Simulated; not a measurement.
# CaH3C3: from a guess to a relaxed structure, part 3 of 4

The task: take a trial cell of CaH3C3 to zero force and stress.

DFT PBE, scalar-relativistic, plane waves, PAW. The steps go on from the part before.

### 5 Spin check on a coarse mesh

input.yaml

```yaml
crystal:
  lattice:
    - [3.7870345015, 0.0, 0.0]
    - [0.0, 3.7870345015, 0.0]
    - [0.0, 0.0, 3.7870345015]
  atoms:
    - { symbol: Ca, position: [0.0, 0.0, 0.0] }
    - { symbol: H, position: [0.5, 0.0, 0.0] }
    - { symbol: H, position: [0.0, 0.5, 0.0] }
    - { symbol: H, position: [0.0, 0.0, 0.5] }
    - { symbol: C, position: [0.0, 0.5, 0.5], spin: 1.0 }
    - { symbol: C, position: [0.5, 0.0, 0.5], spin: 1.0 }
    - { symbol: C, position: [0.5, 0.5, 0.0], spin: 1.0 }
basis:
  ecutwfc: 420
kpoints:
  mp_grid: { grid: [4, 4, 4] }
hamiltonian:
  xc: pbe
scf:
  occupations: { method: gaussian, width: 0.1 }
  lower_state_search: "off"
output:
  forces: true
  stress: true
  eigenvalues: true
  populations: true
magnetization:
  spin_polarized: true
```

The run is started by

```
dft run input.yaml --threads 1 --pin off --max-ram 2048MiB --backend cpu --events-out ev --progress --plain --runs-dir out
```

The program printed (excerpt; [...] marks lines left out):

```text
[...]
SCF converged after 17 iterations
Magnetization: 0.2226 μB (12.6113 up, 12.3887 down)
Absolute magnetization: 0.2272 μB (∫|ρ↑−ρ↓|, with the PAW one-centre terms)
Spin contamination: 0.0007 ħ² per cell (⟨S²⟩ above its minimum at these occupations)
[...]
Free energy (F): -2602.220078 eV
[...]
E sigma→0 (E₀):  -2602.211903 eV
Entropy (-TS):   -0.016350 eV (-2.336 meV/atom)
Fermi energy:    7.694544 eV
[...]
--- Löwdin populations: 7 sites ---
  site symbol       q [e]    m [muB]
     0     Ca      8.1926    -0.0001
     1      H      0.9930    -0.0023
     2      H      0.9930    -0.0023
     3      H      0.9930    -0.0023
     4      C      4.4806     0.0759
     5      C      4.4806     0.0759
     6      C      4.4806     0.0759
  spilling = 0.015468 (of n_electrons = 25.000000)
```

Run time: 3.5 s. Hardware: 1 thread of Arm Neoverse V1, shared host; peak memory 0.28 GiB.

By site:

```
atom  moment in the atom's sphere (μB)  Löwdin electrons
 Ca1                              0.00              8.19
  H2                              0.00              0.99
  H3                              0.00              0.99
  H4                              0.00              0.99
  C5                              0.05              4.48
  C6                              0.05              4.48
  C7                              0.05              4.48
```

The Löwdin counts miss 0.39 of the 25 electrons, which the atomic orbitals do not span, so they are no charges.

The same cell is solved with trial moments on C. The largest site moment that stays is 0.05 μB and the cell's total 0.22 μB. The workflow keeps spin only above 0.25 μB on a site, so the next run goes without spin.

### 6 Full relaxation

The end of the coarse run is made exact in the group found at a tolerance of 0.06 Å and reduced to its primitive cell.

input.yaml

```yaml
crystal:
  lattice:
    - [3.7870345015, 0.0, 0.0]
    - [0.0, 3.7870345015, 0.0]
    - [0.0, 0.0, 3.7870345015]
  atoms:
    - { symbol: Ca, position: [0.0, 0.0, 0.0] }
    - { symbol: H, position: [0.5, 0.0, 0.0] }
    - { symbol: H, position: [0.0, 0.5, 0.0] }
    - { symbol: H, position: [0.0, 0.0, 0.5] }
    - { symbol: C, position: [0.0, 0.5, 0.5] }
    - { symbol: C, position: [0.5, 0.0, 0.5] }
    - { symbol: C, position: [0.5, 0.5, 0.0] }
basis:
  ecutwfc: 420
kpoints:
  mp_grid: { grid: [10, 10, 10] }
hamiltonian:
  xc: pbe
scf:
  occupations: { method: gaussian, width: 0.1 }
output:
  forces: true
  stress: true
  eigenvalues: true
relax:
  adjacent_minimum: "off"
  f_tol: 0.01
  max_steps: 80
  cell: { stress_tol: 0.05 }
```

The run is started by

```
dft run input.yaml --threads 1 --pin off --max-ram 2048MiB --backend cpu --events-out ev --progress --plain --runs-dir out
```

The program printed:

```text
Warning: RAYON_NUM_THREADS=1 ignored (pool sized by the plan → 1); use --threads N
[... 10 set-up lines as earlier in the session ...]
Crystal: 7 atoms, lattice volume = 54.312 Å³
Basis set: ecut = 420 eV, 1045 PW (Γ), exchange–correlation on 54×54×54 points (8 copies of the dense FFT grid, shifted against one another)
Bands: 20, of which v1, the nominal top of the filled ones, is band 13 counted from 1 (12 counted from 0)
[... 1 set-up line as earlier in the session ...]
Space group: Pm-3m (ITA 221), of the structure as read, at distance tolerance 3.8e-5 Å
k-points: 56 of 1000
[... 10 set-up lines as earlier in the session ...]
SCF iter   1: F=—  HF=-2602.103060 eV  |F-HF|=—  |Δ(HF+E_count)|=         —  Δρ=1.01e-2  dr2=7.49e-2  ethr=1.77e-3  ⟨swp⟩=6.7  Hψ=6057  notcnv=0
preconditioner: auto → Kerker (q_TF=auto, 2.397 Å⁻¹)  [metal: Δε(μ)=0.039 eV  Ē_g=12.488 eV  σ=0.100 eV  W_gap=0.21  n_scr=18 (ndim 8)  ℏωp=24.2 eV  f_vac=0.000  D(μ)=1.99/eV (n_scr^D=18)]
SCF iter   2: F=—  HF=-2602.091212 eV  |F-HF|=—  |Δ(HF+E_count)|=   1.18e-2  Δρ=5.78e-3  dr2=2.29e-2  ethr=3.00e-4  ⟨swp⟩=1.0  Hψ=1568  notcnv=0  defer=5
SCF iter   3: F=—  HF=-2602.085989 eV  |F-HF|=—  |Δ(HF+E_count)|=   5.22e-3  Δρ=8.49e-4  dr2=6.66e-4  ethr=9.18e-5  ⟨swp⟩=2.2  Hψ=1277  notcnv=0  defer=5
SCF iter   4: F=—  HF=-2602.085848 eV  |F-HF|=—  |Δ(HF+E_count)|=   1.41e-4  Δρ=2.24e-4  dr2=3.58e-5  ethr=2.66e-6  ⟨swp⟩=2.2  Hψ=1348  notcnv=0  defer=5
SCF iter   5: F=—  HF=-2602.085786 eV  |F-HF|=—  |Δ(HF+E_count)|=   6.18e-5  Δρ=4.76e-5  dr2=1.34e-6  ethr=1.43e-7  ⟨swp⟩=2.5  Hψ=1609  notcnv=0  defer=5
SCF iter   6: F=-2602.085786 eV  HF=-2602.085786 eV  |F-HF|=9.42e-9  |Δ(HF+E_count)|=   3.81e-8  Δρ=8.86e-6  dr2=6.21e-8  ethr=4.00e-10  ⟨swp⟩=8.3  Hψ=5179  notcnv=0
SCF 1 converged in 6 iterations: F = -2602.085786 eV  dr2 = 6.21e-8
relax step   1: F+E_penalty+E_count = -2602.08578570 eV  Δ(F+E_penalty+E_count) = +0.000e0 eV  max|allowed force component| = 2.363e-29 eV/Å  Δτ_max = 0.0000 Å  P = +0.475 GPa  Ω = 54.312 Å³  (6 SCF iters, dr2 threshold 1.00e-7 eV, accepted)
Crystal: 7 atoms, lattice volume = 54.587 Å³
[... 2 set-up lines as earlier in the session ...]
iter 1 solved again at ethr=6.36e-7 eV; its pass at ethr=3.10e-3 eV (dr2=1.59e-4 eV) is discarded
SCF iter   1: F=—  HF=-2602.085801 eV  |F-HF|=—  |Δ(HF+E_count)|=         —  Δρ=3.65e-4  dr2=1.53e-4  ethr=6.36e-7  ⟨swp⟩=2.4  Hψ=6424  notcnv=0
preconditioner: auto → Kerker (q_TF=auto, 2.395 Å⁻¹)  [metal: Δε(μ)=0.025 eV  Ē_g=12.503 eV  σ=0.100 eV  W_gap=0.14  n_scr=18 (ndim 8)  ℏωp=24.1 eV  f_vac=0.000  D(μ)=1.94/eV (n_scr^D=18)]
SCF iter   2: F=—  HF=-2602.085711 eV  |F-HF|=—  |Δ(HF+E_count)|=   8.95e-5  Δρ=2.25e-4  dr2=6.64e-5  ethr=6.12e-7  ⟨swp⟩=1.0  Hψ=1120  notcnv=0
SCF iter   3: F=—  HF=-2602.085689 eV  |F-HF|=—  |Δ(HF+E_count)|=   2.23e-5  Δρ=5.44e-5  dr2=1.65e-6  ethr=2.66e-7  ⟨swp⟩=2.6  Hψ=1577  notcnv=0
iter 4 did not close the SCF: its close was put off for the readings that it lacked (scf_convergence_deferred on its scf_iter line)
SCF iter   4: F=-2602.085689 eV  HF=-2602.085689 eV  |F-HF|=4.85e-8  |Δ(HF+E_count)|=   8.89e-8  Δρ=1.41e-5  dr2=9.70e-8  ethr=6.60e-9  ⟨swp⟩=2.1  Hψ=1585  notcnv=0
iter 5 did not close the SCF: its close was put off for the readings that it lacked (scf_convergence_deferred on its scf_iter line)
SCF iter   5: F=-2602.085689 eV  HF=-2602.085689 eV  |F-HF|=2.75e-9  |Δ(HF+E_count)|=   5.76e-8  Δρ=2.19e-6  dr2=2.03e-9  ethr=3.88e-10  ⟨swp⟩=2.5  Hψ=1578  notcnv=0
SCF iter   6: F=-2602.085689 eV  HF=-2602.085689 eV  |F-HF|=9.73e-11  |Δ(HF+E_count)|=   3.02e-9  Δρ=4.36e-7  dr2=7.52e-11  ethr=8.11e-12  ⟨swp⟩=1.0  Hψ=2884  notcnv=0
SCF 2 converged in 6 iterations: F = -2602.085689 eV  dr2 = 7.52e-11
relax step   2: F+E_penalty+E_count = -2602.08568939 eV  Δ(F+E_penalty+E_count) = +9.631e-5 eV  max|allowed force component| = 1.269e-30 eV/Å  Δτ_max = 0.0000 Å  P = +0.016 GPa  Ω = 54.587 Å³  energy of the carried Pulay correction = -5.161e-4 eV  (6 SCF iters, dr2 threshold 5.65e-7 eV, accepted)
[... 1 set-up line as earlier in the session ...]
iter 1 solved again at ethr=1.94e-6 eV; its pass at ethr=3.10e-3 eV (dr2=4.84e-4 eV) is discarded
SCF iter   1: F=—  HF=-2602.086306 eV  |F-HF|=—  |Δ(HF+E_count)|=         —  Δρ=2.22e-5  dr2=5.97e-8  ethr=1.94e-6  ⟨swp⟩=2.3  Hψ=8289  notcnv=0
eigensolver tolerance schedule: the retry pair's looser diagonalisation over-reported the residual by 8102.88 of it (diagonalisation noise at an unbounded share of the residual, at the tolerance the schedule requests for it); recorded, not acted on — ethr = c·dr2/N_el stays at c = 1.0e-1
preconditioner: auto → Kerker (q_TF=auto, 2.395 Å⁻¹)  [metal: Δε(μ)=0.022 eV  Ē_g=12.504 eV  σ=0.100 eV  W_gap=0.12  n_scr=18 (ndim 8)  ℏωp=24.1 eV  f_vac=0.000  D(μ)=1.94/eV (n_scr^D=18)]
SCF iter   2: F=—  HF=-2602.086243 eV  |F-HF|=—  |Δ(HF+E_count)|=   6.24e-5  Δρ=1.06e-5  dr2=1.24e-8  ethr=2.39e-10  ⟨swp⟩=3.0  Hψ=2285  notcnv=0
SCF iter   3: F=—  HF=-2602.086243 eV  |F-HF|=—  |Δ(HF+E_count)|=   2.53e-8  Δρ=5.36e-6  dr2=2.93e-9  ethr=4.95e-11  ⟨swp⟩=2.1  Hψ=1638  notcnv=0
iter 4 did not close the SCF: its close was put off for the readings that it lacked (scf_convergence_deferred on its scf_iter line)
SCF iter   4: F=-2602.086243 eV  HF=-2602.086243 eV  |F-HF|=4.37e-11  |Δ(HF+E_count)|=   9.30e-9  Δρ=5.24e-7  dr2=6.23e-11  ethr=1.17e-11  ⟨swp⟩=2.0  Hψ=1595  notcnv=0
iter 5 did not close the SCF: its close was put off for the readings that it lacked (scf_convergence_deferred on its scf_iter line)
SCF iter   5: F=-2602.086243 eV  HF=-2602.086243 eV  |F-HF|=1.82e-12  |Δ(HF+E_count)|=  5.37e-11  Δρ=1.75e-7  dr2=1.19e-11  ethr=1.00e-12  ⟨swp⟩=1.0  Hψ=1120  notcnv=0
SCF iter   6: F=-2602.086243 eV  HF=-2602.086243 eV  |F-HF|=9.09e-13  |Δ(HF+E_count)|=  1.82e-12  Δρ=9.59e-8  dr2=3.50e-12  ethr=1.00e-12  ⟨swp⟩=2.0  Hψ=3078  notcnv=0
SCF 3 converged in 6 iterations: F = -2602.086243 eV  dr2 = 3.50e-12
relax step   3: F+E_penalty+E_count = -2602.08624337 eV  Δ(F+E_penalty+E_count) = -5.540e-4 eV  max|allowed force component| = 6.797e-31 eV/Å  Δτ_max = 0.0000 Å  P = +0.030 GPa  Ω = 54.587 Å³  stress off target by 3.03e-2 GPa  SCF on the basis re-selected at this cell (its energy is not comparable with the rows above)  (6 SCF iters)
basis re-selected at this cell: Δ(F+E_penalty+E_count) = -5.540e-4 eV, ΔP = +0.014 GPa vs the last step (what re-selecting the basis moved, of the pressure what is left beyond the Pulay correction that the steps carried, after the strain that the cell walked since its last selection, with what the two solves' SCF thresholds leave and, on support functions, any second-order correction that the steps lacked; it is no measure of the basis error at this ecutwfc). This SCF's stress stands 3.03e-2 GPa from its target on what of the cell is left free (relax.cell.stress_tol is 5.00e-2 GPa) and its largest allowed force component is 6.80e-31 eV/Å (relax.f_tol is 1.00e-2 eV/Å): within both
SCF converged after 6 iterations
Free energy (F): -2602.086243 eV
Harris-Foulkes:  -2602.086243 eV  (|F-HF|=9.09e-13)
Internal energy: -2602.076538 eV  (E = F + TS)
E sigma→0 (E₀):  -2602.081391 eV
Entropy (-TS):   -0.009706 eV (-1.387 meV/atom)
Fermi energy:    7.807728 eV
--- Per-component energies (eV) ---
  E_band       = -100.707208
  E_kinetic    = 551.708320
  E_local      = -861.475106  (includes V_loc(G=0)·N_el)
  E_nonlocal   = 153.030337
  E_hartree    = 255.450776
  E_xc         = -301.401212
  E_vxc        = -375.723502  (∫ρ·V_xc dr)
  E_paw        = -1151.916498  (= ΣΔE_a)
  E_vpaw       = -79.145787  (= ΣTr[D̂ρ^β])
  E_aug_tail   = -0.003042  (compensation charges beyond the density's cutoff)
  E_ewald      = -1247.470113
  E_smearing   = -0.009706  (= −TS)
  E_closure    = -0.000000  (closes the sum)
  Σ components = -2602.086243   (vs F -2602.086243, Δ=0.00e0)
--- Forces (eV/Å), atoms counted from 1 ---
  atom   1  Ca    -0.00000000    -0.00000000     0.00000000
  atom   2  H      0.00000000    -0.00000000    -0.00000000
  atom   3  H     -0.00000000    -0.00000000    -0.00000000
  atom   4  H      0.00000000     0.00000000    -0.00000000
  atom   5  C     -0.00000000    -0.00000000    -0.00000000
  atom   6  C      0.00000000     0.00000000    -0.00000000
  atom   7  C      0.00000000     0.00000000    -0.00000000
  max |Σ_I F_I| component: 7.64e-31 eV/Å
--- Stress (GPa, compression-positive) ---
        0.030297       0.000000      -0.000000
        0.000000       0.030297      -0.000000
       -0.000000      -0.000000       0.030297
  P = ⅓ Tr σ = 0.0303 GPa (0.303 kbar)
--- Band table (eV; the first three rows and the last of 56) ---
  k-point 0: bands = ["-31.4249", "-12.5998", "-12.5998", "-12.5998", "-5.7782", "-0.8789", "-0.8789", "4.6609", "4.6609", "4.6609", "6.2792", "6.2792", "7.9977", "7.9977", "7.9977", "8.3200", "10.6446", "10.6446", "10.6446", "12.9495"]
  k-point 1: bands = ["-31.4232", "-12.6421", "-12.5972", "-12.5972", "-5.6695", "-1.0222", "-0.8008", "4.6485", "4.6868", "4.6868", "5.5228", "6.3459", "7.8613", "7.8613", "8.6158", "8.8050", "10.5561", "10.5561", "10.5703", "12.9740"]
  k-point 2: bands = ["-31.4188", "-12.7497", "-12.5906", "-12.5906", "-5.3581", "-1.4400", "-0.5693", "4.3614", "4.7472", "4.7561", "4.7561", "6.5019", "7.5480", "7.5480", "9.2618", "10.0904", "10.3351", "10.3351", "10.4365", "13.0396"]
  k-point 55: bands = ["-31.3733", "-12.8964", "-12.8964", "-12.8964", "-1.5922", "-1.5922", "-1.5922", "1.6490", "1.6490", "1.6490", "3.1840", "10.3941", "10.3941", "10.3941", "11.0117", "11.0117", "13.4670", "13.4670", "14.0040", "14.2534"]
--- Relaxed structure (2 steps of the walk, 2 accepted, 1 SCFs on fresh bases) ---
  F+E_penalty+E_count = -2602.08624337 eV   max|allowed force component| = 6.797e-31 eV/Å   (the final SCF, on the basis selected at the relaxed cell)
  cell:  # Å, volume = 54.5870 Å³
    - [3.7934101818961032, 0.0, 6.419766481290786e-35]
    - [1.2839532962581572e-34, 3.7934101818961032, 5.617295671129437e-35]
    - [0.0, 5.617295671129437e-35, 3.7934101818961032]
  atoms:
    - { symbol: Ca, position: [1.6285992026433593e-34, 6.054272128785723e-36, 6.054272128785722e-36] }
    - { symbol: H, position: [0.5, 3.1482215069685757e-35, 6.054272128785723e-36] }
    - { symbol: H, position: [-1.725467556703931e-35, 0.5, 3.935276883710721e-36] }
    - { symbol: H, position: [-4.903960424316435e-35, -1.0897689831814299e-35, 0.5] }
    - { symbol: C, position: [-7.022955669391438e-35, 0.5, 0.5] }
    - { symbol: C, position: [0.5, -2.3611661302264315e-35, 0.5] }
    - { symbol: C, position: [0.5, 0.5, -1.5135680321964303e-35] }
```

Run time: 12 s. Hardware: 1 thread of Arm Neoverse V1, shared host; peak memory 0.34 GiB.

The steps of the relaxation:

```
step  energy from step 1 (eV/cell)  largest force component (eV/Å)  pressure (GPa)  volume (Å³)
   1                        0.0000                          0.0000            0.48        54.31
   2                        0.0001                          0.0000            0.02        54.59
   3                       -0.0005                          0.0000            0.03        54.59
```

Step 1 is the start. Step 3 repeats the geometry before it on a plane-wave basis chosen anew for that cell, so its energy need not be comparable with the rows above.

|  | before | after | change |
| --- | --- | --- | --- |
| a (Å) | 3.787 | 3.793 | +0.2 % |
| b (Å) | 3.787 | 3.793 | +0.2 % |
| c (Å) | 3.787 | 3.793 | +0.2 % |
| volume (Å³/atom) | 7.76 | 7.80 | +0.5 % |
| shortest distance (Å) | 1.894 | 1.897 | +0.2 % |
| space group (0.01 Å) | Pm-3m | Pm-3m | same |

The run keeps the 48 symmetry operations of the start, so it could not have lowered the symmetry.

(Part 3 of 4 ends here.)
